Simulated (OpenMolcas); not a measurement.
**CH5FOSn (SMILES [CH3][SnH]([OH])[F]), step by step**

We compute the energy (HF/ANO-RCC-MB), then the energy (CASSCF(2,2)/ANO-RCC-VDZP), then the energy along one coordinate (CASPT2(2,2)/ANO-RCC-VDZP), then an energy scan (SC-NEVPT2(2,2)/ANO-RCC-VDZP), then the energy along one coordinate (MC-PDFT[tPBE](2,2)/ANO-RCC-VDZP) of CH5FOSn. 

The calculation is run with OpenMolcas 26.06.

## Step 1: Starting point

The species is CH5FOSn (9 atoms), meant as a singlet with charge 0. SMILES: `[CH3][SnH]([OH])[F]`. Geometry: relaxed at PBE0-D4/def2-TZVP. This is one conformer, not always the lowest.

Bond lengths: C1–Sn2 2.120 Å, Sn2–O3 1.954 Å, Sn2–F4 1.928 Å, C1–H5 1.090 Å, C1–H6 1.090 Å, C1–H7 1.090 Å, Sn2–H8 1.697 Å, O3–H9 0.960 Å. Some angles: C1–Sn2–O3 112.2°, C1–Sn2–F4 104.4°, O3–Sn2–F4 104.6°, C1–Sn2–H8 121.5°, O3–Sn2–H8 105.6°, F4–Sn2–H8 107.3°, Sn2–C1–H5 109.8°, Sn2–C1–H6 110.0°, Sn2–C1–H7 108.7°, Sn2–O3–H9 113.8°.

## Step 2: The energy at HF/ANO-RCC-MB (DKH2) (run 1)

Input file struct.xyz:

```xyz
9

C     -0.348000     1.320900    -0.172600
Sn    -0.271200    -0.757400     0.237600
O      1.527400    -1.346400     0.725000
F     -0.613200    -1.596000    -1.464600
H     -1.361700     1.603400    -0.455800
H     -0.043600     1.885400     0.708500
H      0.329800     1.539100    -0.997600
H     -1.308700    -1.477000     1.371800
H      2.177700    -1.218400     0.030600
```

Input file step1.inp:

```
&GATEWAY
  Coord=struct.xyz
  Basis=ANO-RCC-MB
  Group=NoSym

&SEWARD

&SCF
  PrOrbitals=0

&LOCALISATION
  Occupied
  Freeze
  Pipek-Mezey

&LOCALISATION
  FileOrb=$Project.LocOrb
  Virtual
  Pipek-Mezey
```

Command:

```
$ export MOLCAS_MEM=1860
$ pymolcas step1.inp > step1.log
```

Output:

```text
--- Start Module: gateway ---
[...]
--- Stop Module: gateway /rc=_RC_ALL_IS_WELL_ ---
[...]
      Basis functions           47
[...]
       Convergence after  10 Iterations
[...]
::    Total SCF energy                              -6387.5208690738
[...]
      Total spin, S                                     0.0000000000
[...]
      Total electronic charge=   78.000000
      Total            charge=   -0.000000
[...]
      Dipole Moment (debye):
      Origin of the operator (angstrom)=   -0.1403   -0.7239    0.0631
                   X= -3.1849E-01               Y=  2.7698E+00               Z=  7.4700E-01           Total=  2.8864E+00
      Quadrupole Moment (debye*angstrom):
[...]
--- Start Module: localisation ---
[...]
--- Stop Module: localisation /rc=_RC_ALL_IS_WELL_ ---
--- Start Module: localisation ---
[...]
--- Stop Module: localisation /rc=_RC_ALL_IS_WELL_ ---
[...]
```

Wall time 13 s (1 thread of AMD EPYC 7R43 (Zen 3), shared host); peak memory 0.41 GiB.

## Step 3: A single-point energy at CASSCF(2,2)/ANO-RCC-VDZP (DKH2, RICD fitting) (run 2)

struct.xyz is that of step 2.

Input file step2.inp:

```
>>> EXPORT MOLCAS_PRINT=2
&gateway
coord = struct.xyz
basis = ANO-RCC-MB
group = NoSym
&seward
&rasscf
fileorb = $CurrDir/step1.LocOrb
alter = 2
1 37 39
1 40 42
spin = 1
nactel = 2 0 0
inactive = 38
ras2 = 2
orblisting = Nothing
>>> COPY $Project.RunFile RUNFIL1
>>> COPY $Project.RasOrb INPORB
&gateway
coord = struct.xyz
basis = ANO-RCC-VDZP
group = NoSym
ricd
&seward
>>> COPY $Project.RunFile RUNFIL2
&expbas
&rasscf
fileorb = $Project.ExpOrb
spin = 1
nactel = 2 0 0
inactive = 38
ras2 = 2
orblisting = Nothing
orbappear = Compact
```

Command:

```
$ export MOLCAS_MEM=1860
$ pymolcas step2.inp > step2.log
```

Output:

```text
--- Start Module: gateway ---
[...]
--- Stop Module: gateway /rc=_RC_ALL_IS_WELL_ ---
[...]
      Basis functions           47
[...]
      Number of active orbitals                  2
[...]
      Spin quantum number                      0.0
[...]
      Active orbitals                            2
[...]
      Number of CSFs                             3
[...]
      Number of root(s) required                 1
[...]
      Convergence after 13 iterations
[...]
      printout of CI-coefficients larger than  0.05 for root  1
      energy=   -6387.535071
      conf/sym  11     Coeff  Weight
             1  20   0.99283 0.98571
             3  02  -0.11953 0.01429
      Natural orbitals and occupation numbers for root  1
      sym 1:   1.971426   0.028574
      ************************************************************************************************************************
      *                                                    Final results                                                     *
[...]
::    RASSCF root number  1 Total energy:  -6387.53507113
[...]
      Basis functions          110
[...]
--- Start Module: expbas ---
[...]
--- Stop Module: expbas /rc=_RC_ALL_IS_WELL_ ---
--- Start Module: rasscf ---
[...]
      Convergence after 22 iterations
[...]
      Natural orbitals and occupation numbers for root  1
      sym 1:   1.975708   0.024292
      ************************************************************************************************************************
      *                                                    Final results                                                     *
[...]
::    RASSCF root number  1 Total energy:  -6387.82296897
[...]
      Total electronic charge=   78.000000
      Total            charge=   -0.000000
[...]
      Dipole Moment (debye):
      Origin of the operator (angstrom)=   -0.1403   -0.7239    0.0631
                   X= -3.9735E-01               Y=  3.2454E+00               Z=  1.3130E+00           Total=  3.5234E+00
      Quadrupole Moment (debye*angstrom):
[...]
--- Stop Module: rasscf /rc=_RC_ALL_IS_WELL_ ---
[...]
```

It took 60 s on 1 thread of AMD EPYC 7R43 (Zen 3), shared host; peak memory 0.41 GiB.

## Step 4: The energy along one coordinate at CASPT2(2,2)/ANO-RCC-VDZP (DKH2, RICD fitting, ipea shift 0.25 Eh, pt2 variant SS) (run 3)

Input file step3.input:

```
>>> COPY $CurrDir/step2.RasOrb $Project.RasOrb
>>> ForEach K in (1, 2, 3, 4, 5, 6, 7, 8, 9)
&GATEWAY
Coord=$CurrDir/point$K.xyz
Basis=ANO-RCC-VDZP
Group=NoSym
RICD
&SEWARD
&RASSCF
FileOrb=$Project.RasOrb
Spin=1
Nactel=2 0 0
Inactive=38
Ras2=2
OrbListing=Nothing
OrbAppear=Compact
&CASPT2
Imaginary=0.2
Frozen=21
>>> EndDo
```

Command:

```
$ export MOLCAS_MEM=1860
$ pymolcas step3.input > step3.log
```

Output, cut to the lines that bear on the results:

```text
[...]
      Basis functions          110
[...]
      Number of active orbitals                  2
[...]
      Spin quantum number                      0.0
[...]
      Active orbitals                            2
[...]
      Number of CSFs                             3
[...]
      Number of root(s) required                 1
[...]
      Convergence after 17 iterations
[...]
      Natural orbitals and occupation numbers for root  1
      sym 1:   1.984003   0.015997
      ************************************************************************************************************************
      *                                                    Final results                                                     *
[...]
::    RASSCF root number  1 Total energy:  -6387.79655661
[...]
      E2 (Variational):          -0.9524648793
[...]
::    CASPT2 Root  1     Total energy:  -6388.74902149
[...]
      Convergence after 17 iterations
[...]
      Natural orbitals and occupation numbers for root  1
      sym 1:   1.975730   0.024270
      ************************************************************************************************************************
      *                                                    Final results                                                     *
[...]
      Convergence after 21 iterations
[...]
      Natural orbitals and occupation numbers for root  1
      sym 1:   1.511032   0.488968
      ************************************************************************************************************************
      *                                                    Final results                                                     *
[...]
      Convergence after 20 iterations
[...]
      Natural orbitals and occupation numbers for root  1
      sym 1:   1.244165   0.755835
      ************************************************************************************************************************
      *                                                    Final results                                                     *
[...]
      Convergence after 23 iterations
[...]
::    RASSCF root number  1 Total energy:  -6387.70343948
[...]
::    CASPT2 Root  1     Total energy:  -6388.62078217
[...]
      Convergence after 27 iterations
[...]
::    RASSCF root number  1 Total energy:  -6387.70293969
[...]
      E2 (Variational):          -0.9162192870
[...]
::    CASPT2 Root  1     Total energy:  -6388.61915897
[...]
```

Wall time 6.3 min (1 thread of AMD EPYC 7R43 (Zen 3), shared host); peak memory 0.37 GiB.

The scan, from its lowest point:

```
O3–Sn2 (Å)  energy (kJ/mol)
     1.759             64.3
     1.954              0.0
     2.150             28.5
     2.443            123.4
     2.834            248.6
     3.322            345.8
     3.909            387.7
     4.690            401.0
     5.863            405.3
```

## Step 5: The energy along one coordinate at SC-NEVPT2(2,2)/ANO-RCC-VDZP (DKH2, RICD fitting, pt2 variant SC-NEVPT2) (run 4)

Input file step4.inp:

```
>>> COPY $CurrDir/step2.RasOrb $Project.RasOrb
>>> ForEach K in (1, 2, 3, 4, 5, 6, 7, 8, 9)

&gateway
  coord = $CurrDir/point$K.xyz
  basis = ANO-RCC-VDZP
  group = NoSym
  ricd

&seward

&rasscf
  fileorb = $Project.RasOrb
  spin = 1
  nactel = 2 0 0
  inactive = 38
  ras2 = 2
  orblisting = Nothing
  orbappear = Compact

&caspt2
  sc-nevpt2
  frozen = 21
>>> EndDo
```

Command:

```
$ export MOLCAS_MEM=1860
$ pymolcas step4.inp > step4.log
```

Output, cut to the lines that bear on the results:

```text
[...]
      Basis functions          110
[...]
      Number of active orbitals                  2
[...]
      Spin quantum number                      0.0
[...]
      Active orbitals                            2
[...]
      Number of CSFs                             3
[...]
      Number of root(s) required                 1
[...]
      Convergence after 17 iterations
[...]
      Natural orbitals and occupation numbers for root  1
      sym 1:   1.984003   0.015997
      ************************************************************************************************************************
      *                                                    Final results                                                     *
[...]
::    RASSCF root number  1 Total energy:  -6387.79655661
[...]
      E2 (Variational):          -0.9483794395
[...]
::    SC-NEVPT2 Root  1     Total energy:  -6388.74477999
[...]
      Convergence after 17 iterations
[...]
      Natural orbitals and occupation numbers for root  1
      sym 1:   1.975730   0.024270
      ************************************************************************************************************************
      *                                                    Final results                                                     *
[...]
      Convergence after 21 iterations
[...]
      Natural orbitals and occupation numbers for root  1
      sym 1:   1.511032   0.488968
      ************************************************************************************************************************
      *                                                    Final results                                                     *
[...]
      Convergence after 20 iterations
[...]
      Natural orbitals and occupation numbers for root  1
      sym 1:   1.244165   0.755835
      ************************************************************************************************************************
      *                                                    Final results                                                     *
[...]
      Convergence after 23 iterations
[...]
::    RASSCF root number  1 Total energy:  -6387.70343948
[...]
::    SC-NEVPT2 Root  1     Total energy:  -6388.61694102
[...]
      Convergence after 27 iterations
[...]
::    RASSCF root number  1 Total energy:  -6387.70293969
[...]
      E2 (Variational):          -0.9124692616
[...]
::    SC-NEVPT2 Root  1     Total energy:  -6388.61540895
[...]
```

It took 5.8 min on 1 thread of AMD EPYC 7R43 (Zen 3), shared host; peak memory 0.38 GiB.

The scan, from its lowest point:

```
O3–Sn2 (Å)  energy (kJ/mol)
     1.759             70.2
     1.954              0.0
     2.150             22.9
     2.443            114.5
     2.834            246.6
     3.322            351.0
     3.909            393.1
     4.690            405.8
     5.863            409.9
```

## Step 6: An energy scan at MC-PDFT[tPBE](2,2)/ANO-RCC-VDZP (DKH2, RICD fitting) (run 5)

Input file step5.inp:

```
* CH5FOSn MC-PDFT
>>> EXPORT MOLCAS_PRINT=2
>>> COPY $CurrDir/step2.RasOrb $Project.RasOrb
>>> ForEach K in (1, 2, 3, 4, 5, 6, 7, 8, 9)

&gateway
 coord=$CurrDir/point$K.xyz
 basis=ANO-RCC-VDZP
 group=NoSym
 ricd

&seward

&rasscf
 fileorb=$Project.RasOrb
 spin=1
 nactel=2 0 0
 inactive=38
 ras2=2
 orblisting=Nothing
 orbappear=Compact

&mcpdft
 ksdft=T:PBE
>>> EndDo
```

Command:

```
$ export MOLCAS_MEM=1860
$ pymolcas step5.inp > step5.log
```

Output, cut to the lines that bear on the results:

```text
--- Start Module: gateway ---
[...]
      Basis functions          110
[...]
      Number of active orbitals                  2
[...]
      Spin quantum number                      0.0
[...]
      Active orbitals                            2
[...]
      Number of CSFs                             3
[...]
      Number of root(s) required                 1
[...]
      Convergence after 17 iterations
[...]
      Natural orbitals and occupation numbers for root  1
      sym 1:   1.984003   0.015997
      ************************************************************************************************************************
      *                                                    Final results                                                     *
[...]
::    RASSCF root number  1 Total energy:  -6387.79655661
[...]
::    MCPDFT root number  1 Total energy:  -6390.97831251
[...]
      Convergence after 17 iterations
[...]
      Natural orbitals and occupation numbers for root  1
      sym 1:   1.975730   0.024270
      ************************************************************************************************************************
      *                                                    Final results                                                     *
[...]
      Convergence after 21 iterations
[...]
      Natural orbitals and occupation numbers for root  1
      sym 1:   1.511032   0.488968
      ************************************************************************************************************************
      *                                                    Final results                                                     *
[...]
      Convergence after 20 iterations
[...]
      Natural orbitals and occupation numbers for root  1
      sym 1:   1.244165   0.755835
      ************************************************************************************************************************
      *                                                    Final results                                                     *
[...]
      Convergence after 23 iterations
[...]
::    RASSCF root number  1 Total energy:  -6387.70343948
[...]
::    MCPDFT root number  1 Total energy:  -6390.85176250
[...]
      Convergence after 27 iterations
[...]
::    RASSCF root number  1 Total energy:  -6387.70293969
[...]
      Total electronic charge=   78.000000
      Total            charge=   -0.000000
[...]
::    MCPDFT root number  1 Total energy:  -6390.85105930
[...]
```

Run time: 5.9 min. Hardware: 1 thread of AMD EPYC 7R43 (Zen 3), shared host; peak memory 0.38 GiB.

The scan, from its lowest point:

```
O3–Sn2 (Å)  energy (kJ/mol)
     1.759             67.8
     1.954              0.0
     2.150             22.4
     2.443            107.4
     2.834            228.4
     3.322            338.2
     3.909            387.4
     4.690            400.0
     5.863            401.9
```

## Step 7: Results

| quantity | value |
| --- | --- |
| run 1, HF/ANO-RCC-MB: total energy | -6387.52087 Eh |
| run 1, HF/ANO-RCC-MB: dipole moment | 2.89 D |
| run 1, HF/ANO-RCC-MB: HOMO energy | -12.32 eV |
| run 1, HF/ANO-RCC-MB: LUMO energy | 4.04 eV |
| run 1, HF/ANO-RCC-MB: HOMO–LUMO gap | 16.36 eV |
| run 2, CASSCF(2,2)/ANO-RCC-VDZP: total energy | -6387.82297 Eh |
| run 2, CASSCF(2,2)/ANO-RCC-VDZP: dipole moment (CASSCF density) | 3.52 D |
| run 3, CASPT2(2,2)/ANO-RCC-VDZP: lowest energy of the scan | -6388.77353 Eh |
| run 4, SC-NEVPT2(2,2)/ANO-RCC-VDZP: lowest energy of the scan | -6388.77152 Eh |
| run 5, MC-PDFT[tPBE](2,2)/ANO-RCC-VDZP: lowest energy of the scan | -6391.00413 Eh |

In words: Mulliken charges (run 1, HF/ANO-RCC-MB) run from -0.83 on O3 to +1.52 on Sn2; they depend strongly on the basis.
